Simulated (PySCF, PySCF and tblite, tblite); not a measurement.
# C7H11FO: conformers and averaged spectra

Which conformers does C7H11FO (`FC[C@@H]1CC[C@@H]2O[C@@H]2C1`) populate, and what do their averaged NMR parameters look like?

Computed with tblite 0.8.0 (tight binding) and PySCF 2.14.0 (DFT, with response routines of our own); each step states its level. Atoms count from 0 throughout.

## 1. The starting structure

20 atoms, charge 0, multiplicity 1; geometry from: MMFF94s geometry.

Bonds of the start (Å): C1–C2 1.51, C1–H10 1.09, C1–H9 1.08, C2–C3 1.54, C2–C8 1.54, C2–H11 1.10, C3–C4 1.53, C3–H12 1.11, C3–H13 1.09, C4–C5 1.50, C4–H14 1.09, C4–H15 1.09, C5–C7 1.52, C5–H16 1.08, C5–O6 1.43, C7–C8 1.50, C7–H17 1.07, C8–H18 1.10, C8–H19 1.09, F0–C1 1.38, O6–C7 1.45.

## 2. GFN2-xTB relaxation, conformer 1

What the job is given:

```
{"job": {"xc": "GFN2-xTB", "basis": "xTB", "kind": "relax"}, "charge": 0, "multiplicity": 1}
F      2.806300    -1.259500     0.709600
C      2.326300    -0.134400     0.081300
C      0.846900    -0.007400     0.372700
C      0.063400    -1.189600    -0.223900
C     -1.409300    -1.160000     0.203600
C     -2.043600     0.181500     0.004100
O     -1.830700     0.790600    -1.274600
C     -1.177300     1.417400    -0.141400
C      0.314500     1.317800    -0.197400
H      2.538700    -0.233500    -0.974300
H      2.886000     0.713400     0.485200
H      0.688000    -0.015200     1.459600
H      0.496800    -2.141900     0.134300
H      0.146400    -1.187700    -1.312900
H     -1.491600    -1.419600     1.258100
H     -1.971200    -1.912000    -0.354400
H     -3.020100     0.268400     0.453700
H     -1.559800     2.372000     0.165800
H      0.739000     2.156200     0.378200
H      0.645900     1.454400    -1.230300
```

Launch:

```
$ OMP_NUM_THREADS=1 python ens_run.py task.json out
```

The driver reads the study from task.json and runs its stages one after another.

The program printed:

```text
step      E/eV     max force
  0    -799.69202    2.635
  1    -799.80096    1.014
  2    -799.82286    0.461
  3    -799.83709    0.307
  4    -799.84578    0.270
  5    -799.84909    0.135
  6    -799.85163    0.128
  7    -799.85370    0.160
  8    -799.85534    0.111
  9    -799.85614    0.068
 10    -799.85656    0.055
 11    -799.85697    0.060
 12    -799.85755    0.069
 13    -799.85827    0.067
 14    -799.85895    0.061
 15    -799.85948    0.052
 16    -799.85989    0.044
 17    -799.86024    0.041
 18    -799.86057    0.044
 19    -799.86091    0.057
 20    -799.86128    0.053
 21    -799.86162    0.039
 22    -799.86162    0.039
 23    -799.86177    0.033
 24    -799.86198    0.026
 25    -799.86208    0.027
 26    -799.86230    0.025
 27    -799.86240    0.024
 28    -799.86252    0.027
 29    -799.86266    0.027
 30    -799.86282    0.027
 31    -799.86295    0.025
 32    -799.86305    0.031
 33    -799.86315    0.031
 34    -799.86328    0.024
 35    -799.86338    0.019
 36    -799.86347    0.020
 37    -799.86354    0.018
 38    -799.86362    0.022
 39    -799.86371    0.024
 40    -799.86379    0.019
 41    -799.86385    0.019
 42    -799.86391    0.016
 43    -799.86395    0.016
 44    -799.86399    0.015
 45    -799.86402    0.014
 46    -799.86405    0.013
 47    -799.86408    0.012
 48    -799.86411    0.011
 49    -799.86413    0.008
 50    -799.86414    0.011
 51    -799.86416    0.012
 52    -799.86417    0.009
 53    -799.86418    0.007
 54    -799.86419    0.005
 55    -799.86420    0.005
 56    -799.86420    0.004
```

The energy fell by 0.172 eV, and the atoms moved 0.06 Å (root mean square).

GFN2-xTB relaxation, conformer 2:

What the job is given:

```
{"job": {"xc": "GFN2-xTB", "basis": "xTB", "kind": "relax"}, "charge": 0, "multiplicity": 1}
F      3.121500     0.187500     0.633500
C      2.253000    -0.589600    -0.085500
C      0.834800    -0.243500     0.312900
C     -0.174900    -1.156500    -0.408300
C     -1.600200    -0.929100     0.110500
C     -1.979500     0.516300     0.147400
O     -1.694500     1.267700    -1.038600
C     -0.904300     1.587500     0.136200
C      0.543200     1.231900    -0.014600
H      2.484500    -1.637500     0.168800
H      2.448000    -0.430600    -1.142000
H      0.718200    -0.376700     1.396500
H      0.085800    -2.213500    -0.222800
H     -0.126500    -0.994900    -1.486000
H     -1.695700    -1.330900     1.117000
H     -2.311200    -1.472200    -0.516500
H     -2.909900     0.709000     0.659900
H     -1.091500     2.534600     0.600800
H      1.128200     1.876600     0.658600
H      0.865800     1.474600    -1.031100
```

The program printed:

```text
step      E/eV     max force
  0    -799.68869    2.655
  1    -799.79858    1.008
  2    -799.82053    0.467
  3    -799.83504    0.311
  4    -799.84432    0.271
  5    -799.84747    0.140
  6    -799.85004    0.135
  7    -799.85216    0.170
  8    -799.85379    0.116
  9    -799.85458    0.068
 10    -799.85505    0.052
 11    -799.85553    0.072
 12    -799.85612    0.076
 13    -799.85677    0.064
 14    -799.85736    0.059
 15    -799.85786    0.056
 16    -799.85831    0.051
 17    -799.85870    0.044
 18    -799.85906    0.045
 19    -799.85943    0.058
 20    -799.85979    0.049
 21    -799.86011    0.039
 22    -799.86011    0.039
 23    -799.86024    0.034
 24    -799.86048    0.025
 25    -799.86059    0.026
 26    -799.86081    0.028
 27    -799.86092    0.023
 28    -799.86105    0.023
 29    -799.86119    0.024
 30    -799.86135    0.029
 31    -799.86147    0.026
 32    -799.86157    0.025
 33    -799.86166    0.024
 34    -799.86178    0.026
 35    -799.86190    0.026
 36    -799.86200    0.025
 37    -799.86208    0.021
 38    -799.86217    0.022
 39    -799.86226    0.021
 40    -799.86235    0.019
 41    -799.86242    0.019
 42    -799.86248    0.018
 43    -799.86254    0.014
 44    -799.86258    0.012
 45    -799.86261    0.010
 46    -799.86263    0.012
 47    -799.86265    0.012
 48    -799.86267    0.011
 49    -799.86270    0.012
 50    -799.86271    0.011
 51    -799.86273    0.010
 52    -799.86274    0.008
 53    -799.86275    0.008
 54    -799.86276    0.006
 55    -799.86276    0.004
```

Relaxing gained 0.174 eV and moved the atoms by 0.06 Å on average (rms).

## 3. GFN2-xTB relaxation, conformer 3

What the job is given:

```
{"job": {"xc": "GFN2-xTB", "basis": "xTB", "kind": "relax"}, "charge": 0, "multiplicity": 1}
F      2.507700    -0.278300     1.336800
C      2.293900    -0.463300    -0.002000
C      0.833800    -0.266100    -0.325400
C      0.373800     1.173600     0.006800
C     -1.044800     1.434400    -0.483400
C     -2.012400     0.341900    -0.166600
O     -2.026700    -0.069200     1.198900
C     -1.502100    -1.013600     0.251900
C     -0.039700    -1.292400     0.415700
H      2.621300    -1.483900    -0.233900
H      2.930000     0.239100    -0.535100
H      0.696300    -0.417100    -1.407800
H      1.051200     1.901700    -0.420100
H      0.417200     1.315300     1.099300
H     -1.017900     1.560200    -1.579100
H     -1.410200     2.386200    -0.069200
H     -2.954600     0.436400    -0.672300
H     -2.104900    -1.904700     0.053500
H      0.178400    -2.289500     0.038700
H      0.204500    -1.300000     1.490300
```

The program printed:

```text
step      E/eV     max force
  0    -799.68656    2.213
  1    -799.77645    0.879
  2    -799.79780    0.485
  3    -799.81600    0.308
  4    -799.82328    0.258
  5    -799.82694    0.138
  6    -799.82959    0.132
  7    -799.83209    0.158
  8    -799.83395    0.115
  9    -799.83480    0.061
 10    -799.83517    0.046
 11    -799.83549    0.050
 12    -799.83594    0.057
 13    -799.83642    0.055
 14    -799.83680    0.049
 15    -799.83707    0.048
 16    -799.83733    0.043
 17    -799.83762    0.041
 18    -799.83795    0.042
 19    -799.83827    0.044
 20    -799.83861    0.042
 21    -799.83895    0.042
 22    -799.83927    0.042
 23    -799.83956    0.041
 24    -799.83983    0.040
 25    -799.84009    0.041
 26    -799.84033    0.036
 27    -799.84033    0.036
 28    -799.84043    0.026
 29    -799.84058    0.020
 30    -799.84063    0.019
 31    -799.84075    0.017
 32    -799.84081    0.018
 33    -799.84088    0.019
 34    -799.84095    0.020
 35    -799.84102    0.017
 36    -799.84107    0.016
 37    -799.84111    0.016
 38    -799.84115    0.016
 39    -799.84120    0.016
 40    -799.84124    0.014
 41    -799.84127    0.011
 42    -799.84129    0.011
 43    -799.84130    0.012
 44    -799.84132    0.010
 45    -799.84134    0.013
 46    -799.84137    0.014
 47    -799.84140    0.013
 48    -799.84144    0.016
 49    -799.84148    0.014
 50    -799.84152    0.016
 51    -799.84156    0.015
 52    -799.84160    0.015
 53    -799.84164    0.014
 54    -799.84166    0.009
 55    -799.84168    0.008
 56    -799.84169    0.008
 57    -799.84170    0.006
 58    -799.84170    0.005
 59    -799.84171    0.006
 60    -799.84172    0.006
 61    -799.84172    0.006
 62    -799.84173    0.005
 63    -799.84173    0.004
 64    -799.84173    0.006
 65    -799.84174    0.007
 66    -799.84174    0.007
 67    -799.84175    0.005
 68    -799.84175    0.005
 69    -799.84176    0.006
 70    -799.84177    0.007
 71    -799.84178    0.007
 72    -799.84178    0.006
 73    -799.84179    0.007
 74    -799.84180    0.008
 75    -799.84181    0.005
 76    -799.84181    0.003
```

Gain 0.155 eV; displacement 0.06 Å root mean square.

GFN2-xTB relaxation, conformer 4:

What the job is given:

```
{"job": {"xc": "GFN2-xTB", "basis": "xTB", "kind": "relax"}, "charge": 0, "multiplicity": 1}
F      2.819900    -0.661500     0.731600
C      1.783000     0.245000     0.729800
C      0.991100     0.069000    -0.545200
C     -0.056400     1.195500    -0.751200
C     -1.166100     1.168500     0.314900
C     -1.762200    -0.192400     0.468000
O     -1.042800    -1.016000     1.403700
C     -0.998600    -1.419100     0.042700
C      0.330000    -1.318800    -0.638400
H      2.228900     1.237400     0.799700
H      1.201400     0.071000     1.645300
H      1.701800     0.130500    -1.371100
H     -0.512100     1.076200    -1.727100
H      0.441000     2.166900    -0.737000
H     -1.953000     1.882100     0.007200
H     -0.785900     1.529600     1.283000
H     -2.835800    -0.200900     0.524000
H     -1.554600    -2.320900    -0.234600
H      0.162200    -1.540500    -1.695100
H      1.003300    -2.090800    -0.253100
```

The program printed:

```text
step      E/eV     max force
  0    -799.68389    2.114
  1    -799.76620    0.767
  2    -799.78801    0.491
  3    -799.81072    0.391
  4    -799.81794    0.252
  5    -799.82191    0.133
  6    -799.82498    0.152
  7    -799.82792    0.172
  8    -799.82966    0.100
  9    -799.83053    0.076
 10    -799.83118    0.079
 11    -799.83200    0.091
 12    -799.83302    0.102
 13    -799.83414    0.074
 14    -799.83530    0.079
 15    -799.83660    0.102
 16    -799.83806    0.112
 17    -799.83949    0.108
 18    -799.84083    0.097
 19    -799.84217    0.119
 20    -799.84359    0.104
 21    -799.84494    0.109
 22    -799.84603    0.091
 23    -799.84681    0.082
 24    -799.84741    0.068
 25    -799.84785    0.046
 26    -799.84817    0.041
 27    -799.84845    0.054
 28    -799.84876    0.062
 29    -799.84910    0.051
 30    -799.84939    0.044
 31    -799.84965    0.032
 32    -799.84965    0.032
 33    -799.84977    0.028
 34    -799.85009    0.029
 35    -799.85015    0.031
 36    -799.85034    0.026
 37    -799.85042    0.025
 38    -799.85050    0.023
 39    -799.85057    0.026
 40    -799.85066    0.026
 41    -799.85074    0.023
 42    -799.85081    0.017
 43    -799.85087    0.020
 44    -799.85092    0.018
 45    -799.85096    0.020
 46    -799.85101    0.017
 47    -799.85105    0.011
 48    -799.85108    0.013
 49    -799.85111    0.013
 50    -799.85114    0.015
 51    -799.85116    0.011
 52    -799.85117    0.011
 53    -799.85119    0.013
 54    -799.85122    0.014
 55    -799.85124    0.013
 56    -799.85127    0.015
 57    -799.85130    0.014
 58    -799.85133    0.013
 59    -799.85136    0.014
 60    -799.85139    0.016
 61    -799.85142    0.015
 62    -799.85144    0.012
 63    -799.85145    0.011
 64    -799.85146    0.007
 65    -799.85147    0.004
```

Relaxing gained 0.168 eV and moved the atoms by 0.11 Å on average (rms).

## 4. GFN2-xTB relaxation, conformer 5

What the job is given:

```
{"job": {"xc": "GFN2-xTB", "basis": "xTB", "kind": "relax"}, "charge": 0, "multiplicity": 1}
F      2.825300     0.680700     0.183600
C      1.798500     0.334300    -0.664700
C      0.523400     0.988500    -0.164300
C      0.133500     0.563000     1.248500
C     -0.229700    -0.927700     1.365100
C     -1.201700    -1.343100     0.294500
O     -0.570200    -1.693300    -0.955300
C     -1.376500    -0.517700    -0.948700
C     -0.650600     0.767600    -1.137100
H      1.753500    -0.761900    -0.671400
H      2.068500     0.680200    -1.657500
H      0.714300     2.067600    -0.129000
H     -0.730900     1.154900     1.596200
H      0.955500     0.776700     1.951000
H     -0.672200    -1.106000     2.345800
H      0.671500    -1.544000     1.313200
H     -1.990800    -1.980500     0.653900
H     -2.327300    -0.570500    -1.481000
H     -1.385100     1.579300    -0.974600
H     -0.314300     0.862600    -2.171500
```

The program printed:

```text
step      E/eV     max force
  0    -799.69763    1.941
  1    -799.78132    0.780
  2    -799.80130    0.457
  3    -799.81852    0.319
  4    -799.82533    0.247
  5    -799.82888    0.120
  6    -799.83120    0.135
  7    -799.83345    0.142
  8    -799.83506    0.095
  9    -799.83586    0.054
 10    -799.83629    0.062
 11    -799.83673    0.063
 12    -799.83731    0.071
 13    -799.83798    0.057
 14    -799.83865    0.053
 15    -799.83928    0.057
 16    -799.83991    0.061
 17    -799.84057    0.060
 18    -799.84123    0.067
 19    -799.84188    0.077
 20    -799.84252    0.068
 21    -799.84311    0.069
 22    -799.84359    0.042
 23    -799.84397    0.053
 24    -799.84428    0.044
 25    -799.84456    0.038
 26    -799.84456    0.038
 27    -799.84469    0.030
 28    -799.84489    0.032
 29    -799.84497    0.036
 30    -799.84517    0.029
 31    -799.84529    0.027
 32    -799.84544    0.029
 33    -799.84560    0.025
 34    -799.84577    0.026
 35    -799.84590    0.026
 36    -799.84601    0.024
 37    -799.84611    0.023
 38    -799.84620    0.023
 39    -799.84626    0.018
 40    -799.84630    0.015
 41    -799.84633    0.015
 42    -799.84636    0.013
 43    -799.84640    0.017
 44    -799.84645    0.019
 45    -799.84649    0.018
 46    -799.84653    0.021
 47    -799.84658    0.024
 48    -799.84664    0.023
 49    -799.84670    0.021
 50    -799.84675    0.021
 51    -799.84680    0.019
 52    -799.84684    0.015
 53    -799.84687    0.010
 54    -799.84688    0.009
 55    -799.84689    0.009
 56    -799.84689    0.006
 57    -799.84690    0.005
 58    -799.84690    0.004
```

Relaxing gained 0.149 eV and moved the atoms by 0.07 Å on average (rms).

## 5. Shieldings, conformer 1: PBE0/6-31G*

What the job is given:

```
{"job": {"xc": "PBE0", "basis": "6-31G*", "kind": "nmr", "pop": true}, "charge": 0, "multiplicity": 1}
F      2.838566    -1.249995     0.760595
C      2.331192    -0.151730     0.108995
C      0.834049    -0.021197     0.372886
C      0.058306    -1.179359    -0.256263
C     -1.387784    -1.162672     0.230461
C     -2.020551     0.189992    -0.001638
O     -1.866989     0.785214    -1.258824
C     -1.192279     1.386172    -0.186444
C      0.323324     1.312212    -0.181218
H      2.540188    -0.294068    -0.956333
H      2.881840     0.716898     0.485621
H      0.680228    -0.046281     1.457706
H      0.525066    -2.128011     0.011632
H      0.075976    -1.078076    -1.343243
H     -1.427982    -1.377626     1.301030
H     -1.969319    -1.925453    -0.291063
H     -3.011113     0.313683     0.434124
H     -1.608947     2.346552     0.109909
H      0.717788     2.140863     0.408758
H      0.673292     1.433560    -1.209726
```

The program printed:

```text
coarse grid: 16600 points
cycle   1  E = -447.8464243294  dE =  1.409e+00  |g| = 7.327e-01  |ddm| = 4.048e+00
cycle   2  E = -447.7412695914  dE =  1.052e-01  |g| = 1.070e+00  |ddm| = 1.625e+00
cycle   3  E = -447.9511825928  dE = -2.099e-01  |g| = 1.157e-01  |ddm| = 1.036e+00
cycle   4  E = -447.9535864284  dE = -2.404e-03  |g| = 4.839e-02  |ddm| = 1.391e-01
cycle   5  E = -447.9540519769  dE = -4.655e-04  |g| = 9.491e-03  |ddm| = 4.853e-02
cycle   6  E = -447.9540679319  dE = -1.596e-05  |g| = 3.489e-03  |ddm| = 1.026e-02
cycle   7  E = -447.9540704861  dE = -2.554e-06  |g| = 5.800e-04  |ddm| = 3.436e-03
final grid: 160360 points
cycle   8  E = -447.8914607592  dE = -5.262e-05  |g| = 1.230e-02  |ddm| = 3.706e-02
cycle   9  E = -447.8914280727  dE =  3.269e-05  |g| = 1.798e-02  |ddm| = 2.723e-02
cycle  10  E = -447.8914946387  dE = -6.657e-05  |g| = 1.813e-03  |ddm| = 1.608e-02
cycle  11  E = -447.8914953104  dE = -6.717e-07  |g| = 3.787e-04  |ddm| = 1.940e-03
cycle  12  E = -447.8914953365  dE = -2.609e-08  |g| = 1.149e-04  |ddm| = 4.498e-04
cycle  13  E = -447.8914953386  dE = -2.109e-09  |g| = 3.480e-05  |ddm| = 1.148e-04
cycle  14  E = -447.8914953388  dE = -2.160e-10  |g| = 7.326e-06  |ddm| = 4.177e-05
converged SCF energy = -447.8914953388

GIAO shielding tensors (ppm)
atom      isotropic    diamagn.    paramagn.     s11        s22        s33       span
  0 F      428.988     469.384     -40.395    389.510    433.587    463.868     74.358
  1 C      112.034     242.904    -130.870     76.103     99.701    160.299     84.195
  2 C      159.905     240.953     -81.048    149.016    160.446    170.255     21.239
  3 C      173.228     245.902     -72.674    161.943    173.536    184.204     22.261
  4 C      169.012     245.057     -76.044    160.918    168.792    177.327     16.408
  5 C      148.204     244.861     -96.657     99.391    158.293    186.928     87.536
  6 O      312.194     396.344     -84.150    162.296    375.707    398.579    236.284
  7 C      150.431     243.962     -93.532    101.571    159.997    189.724     88.153
  8 C      169.390     246.230     -76.840    160.838    167.343    179.987     19.149
  9 H       28.197      28.981      -0.784     23.861     29.732     30.999      7.138
 10 H       27.838      28.490      -0.651     22.657     29.806     31.052      8.396
 11 H       30.690      30.750      -0.059     27.895     29.030     35.146      7.252
 12 H       30.573      30.419       0.154     24.648     30.559     36.511     11.863
 13 H       31.099      31.125      -0.026     27.514     29.866     35.916      8.402
 14 H       30.820      29.930       0.890     26.850     28.881     36.730      9.879
 15 H       30.203      28.858       1.345     25.660     28.187     36.763     11.103
 16 H       29.502      27.846       1.656     22.629     27.321     38.555     15.926
 17 H       29.531      27.754       1.777     22.163     27.703     38.725     16.562
 18 H       30.752      30.106       0.646     25.803     29.522     36.931     11.128
 19 H       31.136      30.248       0.888     26.719     30.818     35.870      9.151
```

It took 48 s on 1 thread of Intel Xeon Platinum 8259CL at 2.50GHz, shared host; peak memory 0.74 GiB.

Key values: HOMO -7.49 eV, LUMO 2.69 eV; dipole 1.41 D.

Orbitals, density, ELF and potential are computed afterwards from the orbital file.

Frontier orbitals at PBE0/6-31G*, with the share of their density that lies nearest to each atom:

| orbital | energy (eV) | lies on |
| --- | --- | --- |
| HOMO | -7.49 | O6 65 %; H16, H17 about 6 % each |
| LUMO | 2.69 | H18 15 %; H10, H11, H19 about 8 % each; C5, C8 about 6 % each |

ELF in a plane through or near 8 of the atoms.

Ten even steps from '0' (0.00) to '9' (1.00):
```
0000000000000000000000000000
0000000000000000000000000000
0000000000000000000000000000
0000000000135300158620000000
0000000000799820599981000000
0000001000799941799981000000
0000289810379866689710000000
0001699970146368226200000000
0001499984468845798568852000
0000027748721620584499985000
0000024528722621575499984000
0001477752358745578547751000
0002587861025567124300000000
0000368860168645446410000000
0000012200699711346520000000
0000000000799500123310000000
0000000000023000000000000000
0000000000000000000000000000
0000000000000000000000000000
0000000000000000000000000000
```
The map spans 11.2 Å across and 9.6 Å up, centred on the molecule. Atoms in the plane (x, y in Å): F0 (-2.9, -1.1), C2 (-0.8, 0.0), C4 (1.3, -1.3), C5 (2.0, 0.0), H10 (-2.8, 0.9), H16 (3.0, 0.0), H17 (1.8, 2.2), H18 (-0.6, 2.1).

log10 of the density (e/Å³) in the same plane.

Ten even steps from ' ' (-4.0) to '@' (1.5):
```
                                                        
                                                        
                    ..::::::::..::::::::..              
                ..::----------------==--::..            
          ......::--==++++++++==++++**++==--..          
        ..::------==++**##****++**####**==--::          
      ::--====++====++**######**######**++--::..        
    ..::--++******++++**##############**++==--::..      
    ..--==++######****######****########****++----..    
    ..--==++**##############**++**##########++==--::    
    ..--==**############%%##******########**++==--::    
    ::==++##%%%%##******####****######****++==--::..    
    ::==++##%%%%##++++++****####%%@@##**++==--::..      
    ..--==**####**++++++********######**==--::..        
      ..--============++**++++++******++==--..          
          ::::::::--====++==============--::..          
                  ..::------::::------::::..            
                    ....................                
                                                        
                                                        
```
The map spans 11.2 Å across and 9.6 Å up, centred on the molecule. Atoms in the plane (x, y in Å): F0 (-2.9, -1.1), C2 (-0.8, 0.0), C4 (1.3, -1.3), C5 (2.0, 0.0), H10 (-2.8, 0.9), H16 (3.0, 0.0), H17 (1.8, 2.2), H18 (-0.6, 2.1).

On the surface of density 0.002 e/bohr³ the electrostatic potential runs from -1.42 V near O6 to 0.85 V near H18.

[end of part 1 of 3]
